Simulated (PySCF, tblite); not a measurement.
# C₅H₁₅GaN₂: geometry, infrared bands and NMR shifts

Wanted: the infrared bands and NMR shifts of C₅H₁₅GaN₂ (`C[NH][Ga]([NH]C)[CH](C)C`), by calculation.

Computed with tblite 0.8.0 and PySCF 2.14.0, with density-fitted response routines of our own, on a single molecule in the gas phase. Atoms are numbered from 0 throughout.

### Step 1. The starting structure

23 atoms, charge 0, multiplicity 1; geometry from: force field or distance geometry start.

Bonds of the start (Å): C0–N1 1.44, N1–Ga2 1.88, Ga2–N3 2.14, N3–C4 1.44, Ga2–C5 1.97, C5–C6 1.53, C5–C7 1.52, C0–H8 1.12, C0–H9 1.11, C0–H10 1.13, N1–H11 1.04, N3–H12 1.06, C4–H13 1.11, C4–H14 1.11, C4–H15 1.12, C5–H16 1.12, C6–H17 1.09, C6–H18 1.11, C6–H19 1.11, C7–H20 1.11, C7–H21 1.12, C7–H22 1.09.

### Step 2. Relaxing the molecule with GFN2-xTB

Job settings and geometry (Å):

```
{"job": {"kind": "relax", "xc": "GFN2-xTB", "basis": "xTB"}, "charge": 0, "multiplicity": 1}
C     -2.023200    -2.454400     0.240000
N     -1.126000    -1.447100    -0.262300
Ga    -0.405200     0.022500     0.664100
N     -1.641800     1.500600    -0.267100
C     -1.654300     2.734700     0.479700
C      1.444800     0.108700    -0.004400
C      2.606800     0.609000     0.855400
C      2.037400    -1.044500    -0.798300
H     -1.707800    -3.444900    -0.170700
H     -2.088000    -2.516300     1.341800
H     -3.039900    -2.260900    -0.209300
H     -1.422000    -1.254100    -1.242800
H     -2.624700     1.131300    -0.390300
H     -2.687300     3.137300     0.518400
H     -1.263000     2.520500     1.495500
H     -0.970300     3.437000    -0.057600
H      1.262000     0.936000    -0.729600
H      2.263200     1.463900     1.443700
H      3.394900     0.911200     0.131400
H      3.057100    -0.189100     1.476400
H      2.769300    -1.568400    -0.154800
H      2.565100    -0.583000    -1.666200
H      1.248200    -1.722900    -1.137200
```

The run is started by

```bash
$ OMP_NUM_THREADS=1 python probes_run.py task.json out
```

The driver reads the jobs from task.json and runs them one after another.

The program printed:

```text
step      E/eV     max force
  0    -688.45177    2.525
  1    -688.76728    1.943
  2    -689.03026    1.036
  3    -689.14001    0.909
  4    -689.23641    0.947
  5    -689.31490    1.010
  6    -689.38779    0.735
  7    -689.44042    1.039
  8    -689.50107    0.916
  9    -689.54734    0.521
 10    -689.58485    0.505
 11    -689.62654    0.594
 12    -689.67089    0.751
 13    -689.70095    0.519
 14    -689.71808    0.239
 15    -689.72922    0.185
 16    -689.73824    0.317
 17    -689.74605    0.272
 18    -689.75218    0.133
 19    -689.75855    0.164
 20    -689.76774    0.336
 21    -689.78097    0.472
 22    -689.79670    0.429
 23    -689.81173    0.303
 24    -689.82596    0.293
 25    -689.84266    0.436
 26    -689.86443    0.586
 27    -689.88955    0.489
 28    -689.91366    0.308
 29    -689.92052    0.845
 30    -689.94089    0.389
 31    -689.94906    0.245
 32    -689.96222    0.153
 33    -689.96871    0.192
 34    -689.97789    0.237
 35    -689.98472    0.228
 36    -689.99396    0.223
 37    -690.00632    0.230
 38    -690.02022    0.222
 39    -690.02985    0.309
 40    -690.03892    0.254
 41    -690.04925    0.278
 42    -690.06201    0.200
 43    -690.06990    0.211
 44    -690.07685    0.157
 45    -690.08220    0.158
 46    -690.08902    0.156
 47    -690.09610    0.170
 48    -690.10369    0.258
 49    -690.10979    0.357
 50    -690.12084    0.207
 51    -690.13503    0.171
 52    -690.14169    0.199
 53    -690.14891    0.210
 54    -690.15359    0.162
 55    -690.15703    0.205
 56    -690.15900    0.164
 57    -690.16123    0.105
 58    -690.16378    0.150
 59    -690.16610    0.148
 60    -690.16850    0.125
 61    -690.17063    0.101
 62    -690.17286    0.100
 63    -690.17545    0.124
 64    -690.17847    0.137
 65    -690.18157    0.141
 66    -690.18449    0.127
 67    -690.18723    0.124
 68    -690.18918    0.333
 69    -690.19247    0.158
 70    -690.19588    0.103
 71    -690.19924    0.109
 72    -690.20197    0.123
 73    -690.20541    0.133
 74    -690.20907    0.177
 75    -690.21267    0.161
 76    -690.21596    0.137
 77    -690.21858    0.158
 78    -690.22262    0.147
 79    -690.22735    0.168
 80    -690.22982    0.116
 81    -690.23166    0.081
 82    -690.23379    0.096
 83    -690.23640    0.117
 84    -690.23967    0.100
 85    -690.24238    0.174
 86    -690.24560    0.147
 87    -690.24864    0.139
 88    -690.25480    0.231
 89    -690.25809    0.166
 90    -690.26423    0.169
 91    -690.26967    0.316
 92    -690.27460    0.139
 93    -690.27625    0.248
 94    -690.28016    0.134
 95    -690.28256    0.209
 96    -690.28495    0.066
 97    -690.28600    0.061
 98    -690.28696    0.067
 99    -690.28814    0.064
100    -690.28954    0.080
101    -690.29076    0.074
102    -690.29158    0.142
103    -690.29250    0.095
104    -690.29370    0.077
105    -690.29692    0.098
106    -690.29901    0.098
107    -690.30127    0.126
108    -690.30258    0.079
109    -690.30377    0.132
110    -690.30508    0.074
111    -690.30629    0.057
112    -690.30689    0.057
113    -690.30751    0.055
114    -690.30835    0.074
115    -690.30904    0.072
116    -690.30957    0.061
117    -690.31020    0.045
118    -690.31088    0.057
119    -690.31154    0.045
120    -690.31210    0.046
121    -690.31270    0.066
122    -690.31342    0.051
123    -690.31429    0.100
124    -690.31501    0.064
125    -690.31574    0.062
126    -690.31634    0.046
127    -690.31696    0.043
128    -690.31744    0.042
129    -690.31787    0.045
130    -690.31834    0.047
131    -690.31906    0.059
132    -690.32007    0.071
133    -690.32124    0.067
134    -690.32229    0.073
135    -690.32319    0.068
136    -690.32394    0.061
137    -690.32455    0.054
138    -690.32515    0.040
139    -690.32551    0.042
140    -690.32564    0.030
141    -690.32583    0.025
142    -690.32595    0.020
143    -690.32607    0.020
144    -690.32618    0.019
145    -690.32630    0.020
146    -690.32643    0.025
147    -690.32661    0.032
148    -690.32693    0.041
149    -690.32732    0.044
150    -690.32773    0.046
151    -690.32811    0.048
152    -690.32841    0.046
153    -690.32871    0.033
154    -690.32894    0.037
155    -690.32916    0.030
156    -690.32931    0.036
157    -690.32949    0.033
158    -690.32972    0.033
159    -690.32999    0.031
160    -690.33027    0.037
161    -690.33061    0.045
162    -690.33072    0.095
163    -690.33133    0.051
164    -690.33171    0.041
165    -690.33218    0.041
166    -690.33234    0.024
167    -690.33250    0.025
168    -690.33271    0.031
169    -690.33280    0.024
170    -690.33288    0.022
171    -690.33292    0.020
172    -690.33294    0.014
173    -690.33297    0.016
174    -690.33301    0.015
175    -690.33307    0.014
176    -690.33314    0.018
177    -690.33320    0.016
178    -690.33327    0.020
179    -690.33335    0.022
180    -690.33344    0.023
181    -690.33353    0.024
182    -690.33361    0.026
183    -690.33369    0.025
184    -690.33377    0.024
185    -690.33386    0.017
186    -690.33390    0.016
187    -690.33396    0.013
188    -690.33401    0.017
189    -690.33406    0.019
190    -690.33411    0.017
191    -690.33416    0.014
192    -690.33422    0.017
193    -690.33428    0.020
194    -690.33435    0.022
195    -690.33443    0.019
196    -690.33451    0.013
197    -690.33455    0.012
198    -690.33459    0.011
199    -690.33462    0.013
200    -690.33466    0.012
201    -690.33471    0.012
202    -690.33477    0.014
203    -690.33485    0.015
204    -690.33491    0.012
205    -690.33495    0.012
206    -690.33497    0.010
207    -690.33498    0.009
```

The steps of the relaxation: (not every step is listed)

| step | energy from step 0 (eV) | largest force (eV/Å) |
| --- | --- | --- |
| 0 | 0.0000 | 2.5245 |
| 1 | -0.3155 | 1.9429 |
| 2 | -0.5785 | 1.0364 |
| 3 | -0.6882 | 0.9086 |
| 4 | -0.7846 | 0.9472 |
| 5 | -0.8631 | 1.0101 |
| 6 | -0.9360 | 0.7350 |
| 7 | -0.9887 | 1.0386 |
| 8 | -1.0493 | 0.9160 |
| 27 | -1.4378 | 0.4888 |
| 46 | -1.6372 | 0.1562 |
| 65 | -1.7298 | 0.1412 |
| 84 | -1.7879 | 0.1003 |
| 103 | -1.8407 | 0.0946 |
| 122 | -1.8616 | 0.0510 |
| 141 | -1.8741 | 0.0249 |
| 160 | -1.8785 | 0.0372 |
| 179 | -1.8816 | 0.0222 |
| 198 | -1.8828 | 0.0114 |
| 202 | -1.8830 | 0.0144 |
| 203 | -1.8831 | 0.0149 |
| 204 | -1.8831 | 0.0121 |
| 205 | -1.8832 | 0.0118 |
| 206 | -1.8832 | 0.0102 |
| 207 | -1.8832 | 0.0090 |

Distances of close pairs at the start and the end, largest changes first:

| bond | before (Å) | after (Å) | change (Å) |
| --- | --- | --- | --- |
| Ga2–N3 | 2.140 | 1.843 | -0.297 |
| Ga2–C5 | 1.969 | 2.070 | +0.101 |
| N3–H12 | 1.057 | 1.014 | -0.044 |
| N1–Ga2 | 1.881 | 1.841 | -0.040 |
| C0–H10 | 1.128 | 1.096 | -0.032 |
| N1–H11 | 1.042 | 1.014 | -0.029 |
| C4–H15 | 1.118 | 1.092 | -0.026 |
| C7–H21 | 1.116 | 1.092 | -0.024 |

The next job starts from the end point, and lists it.

### Step 3. Vibrational analysis with GFN2-xTB

Job settings and geometry (Å):

```
{"job": {"kind": "ir", "xc": "GFN2-xTB", "basis": "xTB"}, "charge": 0, "multiplicity": 1}
C     -2.393811    -2.355476     0.095037
N     -1.069535    -1.814435    -0.177124
Ga    -0.427504    -0.096542    -0.014057
N     -1.610758     1.168124     0.616647
C     -1.396520     2.600035     0.778466
C      1.531261     0.354184    -0.508014
C      2.314097     0.776120     0.735803
C      2.181602    -0.844554    -1.192521
H     -2.364349    -3.124534     0.876590
H     -3.040892    -1.546696     0.436788
H     -2.843113    -2.797015    -0.802403
H     -0.448119    -2.542792    -0.510050
H     -2.539596     0.905827     0.926525
H     -2.110909     3.185269     0.187362
H     -1.486108     2.909983     1.826663
H     -0.390604     2.847579     0.433739
H      1.520432     1.199150    -1.209770
H      1.823519     1.611306     1.238205
H      3.325876     1.084676     0.465075
H      2.385120    -0.051025     1.442829
H      2.203463    -1.702830    -0.518942
H      3.208406    -0.614449    -1.483323
H      1.623291    -1.124920    -2.087572
```

The program printed:

```text
mode    cm-1     km/mol
  1      25.9      7.64
  2      41.0     10.44
  3      66.4      8.46
  4      73.4     11.00
  5      85.8      0.28
  6      86.5      0.32
  7     108.2      2.44
  8     124.7      9.42
  9     160.5      1.45
 10     203.5      8.84
 11     229.0      0.87
 12     238.6      7.28
 13     243.9      7.34
 14     270.0     27.08
 15     375.0     11.53
 16     379.9     15.42
 17     399.1     92.01
 18     433.7      3.77
 19     511.4     69.76
 20     530.8    101.67
 21     910.7      1.40
 22     931.5      4.24
 23     980.8      1.20
 24     994.7      7.17
 25    1014.7     39.78
 26    1020.1     21.96
 27    1091.1     75.69
 28    1093.3     81.55
 29    1101.3      0.15
 30    1104.4      0.24
 31    1120.9      0.34
 32    1154.0     14.74
 33    1210.0     33.58
 34    1298.4      2.24
 35    1303.0     14.19
 36    1309.7     12.68
 37    1398.6      2.45
 38    1409.6      0.74
 39    1413.2      4.71
 40    1416.6      7.11
 41    1481.7      0.31
 42    1482.1      3.58
 43    1483.8      2.47
 44    1490.5      2.22
 45    1492.6      3.17
 46    1497.1      1.46
 47    1499.5      6.62
 48    1502.7      4.09
 49    2865.3     53.27
 50    2885.2     23.27
 51    2886.5    124.53
 52    2912.0    130.48
 53    2913.3     86.52
 54    2970.4     32.85
 55    2973.4      0.60
 56    2977.2    116.88
 57    2980.8     38.25
 58    2984.2     23.22
 59    2985.7      9.37
 60    2988.5     51.94
 61    2995.6     27.69
 62    3356.8      8.59
 63    3361.1     12.98
```

Which atoms move in the most intense modes:

| cm⁻¹ | km/mol | atoms |
| --- | --- | --- |
| 399 | 92.0 | H11 41 %, H12 30 % |
| 531 | 101.7 | N3 31 %, Ga2 27 %, N1 22 % |
| 1091 | 75.7 | N3 44 %, C4 42 % |
| 1093 | 81.5 | N1 44 %, C0 41 % |
| 2886 | 124.5 | H14 44 %, H13 34 % |
| 2912 | 130.5 | H10 54 %, H8 37 % |
| 2913 | 86.5 | H13 51 %, H14 40 % |
| 2977 | 116.9 | H21 45 %, H18 31 %, H20 15 % |

### Step 4. Nuclear shieldings: PBE0/pcSseg-1

Same as in step 3 but for these lines:

```diff
@@ -1,2 +1,2 @@
-{"job": {"kind": "ir", "xc": "GFN2-xTB", "basis": "xTB"}, "charge": 0, "multiplicity": 1}
+{"job": {"kind": "nmr", "xc": "PBE0", "basis": "pcSseg-1"}, "charge": 0, "multiplicity": 1}
 C     -2.393811    -2.355476     0.095037
```

With the program's defaults for keys left out, this is: GIAO PBE0/pcSseg-1 NMR shielding, non-relativistic, gas phase.

The program printed:

```text
coarse grid: 80640 points
cycle   1  E = -2232.9198867355  dE = -1.208e-01  |g| = 1.115e+00  |ddm| = 4.216e+00
cycle   2  E = -2232.7642749659  dE =  1.556e-01  |g| = 1.453e+00  |ddm| = 1.469e+00
cycle   3  E = -2233.0684997671  dE = -3.042e-01  |g| = 1.481e-01  |ddm| = 9.703e-01
cycle   4  E = -2233.0723979762  dE = -3.898e-03  |g| = 6.497e-02  |ddm| = 1.387e-01
cycle   5  E = -2233.0732336551  dE = -8.357e-04  |g| = 1.316e-02  |ddm| = 5.544e-02
cycle   6  E = -2233.0732736536  dE = -4.000e-05  |g| = 2.940e-03  |ddm| = 1.545e-02
cycle   7  E = -2233.0732755759  dE = -1.922e-06  |g| = 7.394e-04  |ddm| = 2.481e-03
final grid: 171896 points
cycle   8  E = -2233.0732854669  dE = -6.794e-08  |g| = 8.562e-04  |ddm| = 2.628e-03
cycle   9  E = -2233.0732853616  dE =  1.053e-07  |g| = 1.107e-03  |ddm| = 1.590e-03
cycle  10  E = -2233.0732856378  dE = -2.761e-07  |g| = 1.478e-04  |ddm| = 8.871e-04
cycle  11  E = -2233.0732856425  dE = -4.742e-09  |g| = 2.607e-05  |ddm| = 1.258e-04
cycle  12  E = -2233.0732856426  dE = -1.310e-10  |g| = 4.354e-06  |ddm| = 2.137e-05
converged SCF energy = -2233.0732856426

GIAO shielding tensors (ppm)
atom      isotropic    diamagn.    paramagn.     s11        s22        s33       span
  0 C      149.874     240.804     -90.930    122.990    142.302    184.331     61.342
  1 N      220.530     328.781    -108.251    187.855    227.834    245.901     58.046
  2 Ga    1381.488    2645.602   -1264.114   1290.736   1421.363   1432.365    141.629
  3 N      221.449     327.211    -105.762    181.811    229.219    253.316     71.505
  4 C      149.454     242.509     -93.055    123.626    140.683    184.052     60.426
  5 C      163.683     251.330     -87.647    153.825    165.353    171.870     18.046
  6 C      163.238     248.039     -84.800    148.345    156.890    184.479     36.134
  7 C      163.720     248.210     -84.491    149.753    156.151    185.255     35.501
  8 H       28.597      27.479       1.118     23.169     26.160     36.461     13.293
  9 H       28.951      30.204      -1.254     23.414     28.917     34.521     11.107
 10 H       28.598      27.237       1.361     23.162     26.097     36.537     13.376
 11 H       30.564      36.438      -5.874     20.405     31.763     39.524     19.119
 12 H       30.492      34.841      -4.349     20.587     30.874     40.015     19.428
 13 H       28.453      27.838       0.615     22.989     26.060     36.310     13.321
 14 H       28.430      28.134       0.296     23.281     25.826     36.183     12.901
 15 H       28.642      31.089      -2.448     23.421     28.815     33.689     10.268
 16 H       30.068      34.034      -3.966     27.022     28.084     35.099      8.077
 17 H       29.916      31.610      -1.694     24.158     29.805     35.786     11.628
 18 H       30.352      29.663       0.689     26.101     27.234     37.722     11.621
 19 H       30.539      31.679      -1.141     26.538     29.208     35.870      9.332
 20 H       30.588      32.204      -1.616     26.167     30.205     35.391      9.224
 21 H       30.427      29.703       0.724     25.977     27.543     37.761     11.784
 22 H       30.109      31.695      -1.586     24.990     28.988     36.349     11.360
```

Run time: 1.7 min. Hardware: 1 thread of Arm Neoverse N1, shared host; peak memory 1 GiB.

Shifts follow as δ = σ(reference) − σ, with reference shieldings (ppm) from runs at the same level and on the same kind of geometry: 1H TMS 31.72, 13C TMS 186.9, 15N NH3 267.7. The references are single molecules in the gas phase, so shifts against H2O, NH3, PH3, H3PO4 or CFCl3 are not on the usual liquid scales and can be off by tens of ppm. Atoms listed in one row are averaged.

| atoms | environment | σ (ppm) | δ (ppm) |
| --- | --- | --- | --- |
| C0, C4 | methyl carbon bonded to N | 149.7 | 37.3 |
| C6, C7 | methyl carbon | 163.5 | 23.4 |
| C5 | sp3 CH bonded to Ga | 163.7 | 23.2 |
| H8, H9, H10, H13, H14, H15 | hydrogen on a methyl carbon bonded to N | 28.61 | 3.11 |
| H16 | hydrogen on an sp3 CH bonded to Ga | 30.07 | 1.65 |
| H17, H18, H19, H20, H21, H22 | hydrogen on a methyl carbon | 30.32 | 1.40 |
| H11, H12 | hydrogen on a nitrogen bonded to C, Ga | 30.53 | 1.19 |
| N1, N3 | nitrogen bonded to C, Ga, H | 221.0 | 46.7 |
| Ga2 | Ga bonded to C, 2 N | 1381 | – |

Charges from the same density, by scheme (e):

| atoms | Mulliken | IAO | Hirshfeld | ESP fit |
| --- | --- | --- | --- | --- |
| C0, C4 | -0.06 | -0.28 | -0.08 | -0.10 |
| N1, N3 | -0.81 | -0.63 | -0.29 | -0.65 |
| Ga2 | 1.09 | 0.78 | 0.47 | 0.49 |
| C5 | -0.67 | -0.34 | -0.12 | 0.34 |
| C6, C7 | -0.22 | -0.40 | -0.13 | -0.50 |

Mayer bond orders: C0–N1 0.97, N1–Ga2 0.91, Ga2–N3 0.90, N3–C4 0.98, Ga2–C5 0.83, C5–C6 1.02, C5–C7 1.02.

### Step 5. Outcome

| quantity | value |
| --- | --- |
| strongest single infrared mode (GFN2-xTB) | 2912 cm⁻¹, 130 km/mol |
| zero-point energy (GFN2-xTB) | 121.3 kcal/mol |
| 13C shifts against TMS (PBE0/pcSseg-1, means over atoms taken as alike) | 37.3, 23.4, 23.2 ppm |
| 1H shifts against TMS (PBE0/pcSseg-1, means over atoms taken as alike) | 3.11, 1.65, 1.40, 1.19 ppm |
| 15N shifts against NH3 (PBE0/pcSseg-1, means over atoms taken as alike) | 46.7 ppm |
| shieldings of Ga (PBE0/pcSseg-1) | Ga2 1381.5 ppm |

What this shows: Relaxing lowered the energy by 1.883 eV in 207 steps; the close pair that moved most is Ga2–N3, from 2.140 to 1.843 Å. No mode is imaginary among the 63: a minimum at this level. Unscaled tight-binding wavenumbers are off by several per cent, some by more. Its intensities can rank the bands wrongly. C0, C4 (mean) (methyl carbon bonded to N) lies farthest downfield among carbon, at 37.3 ppm; pulled downfield by the heteroatom. The most deshielded hydrogen is H8, H9, H10, H13, H14, H15 (mean) (hydrogen on a methyl carbon bonded to N), at 3.11 ppm: its carbon carries N, an electronegative neighbour. At PBE0/pcSseg-1: The widest tensor belongs to Ga2: span 142 ppm, with a paramagnetic part of -1264 ppm. Spin-orbit coupling is left out, which matters for shieldings and couplings at and beside the heavy atoms.
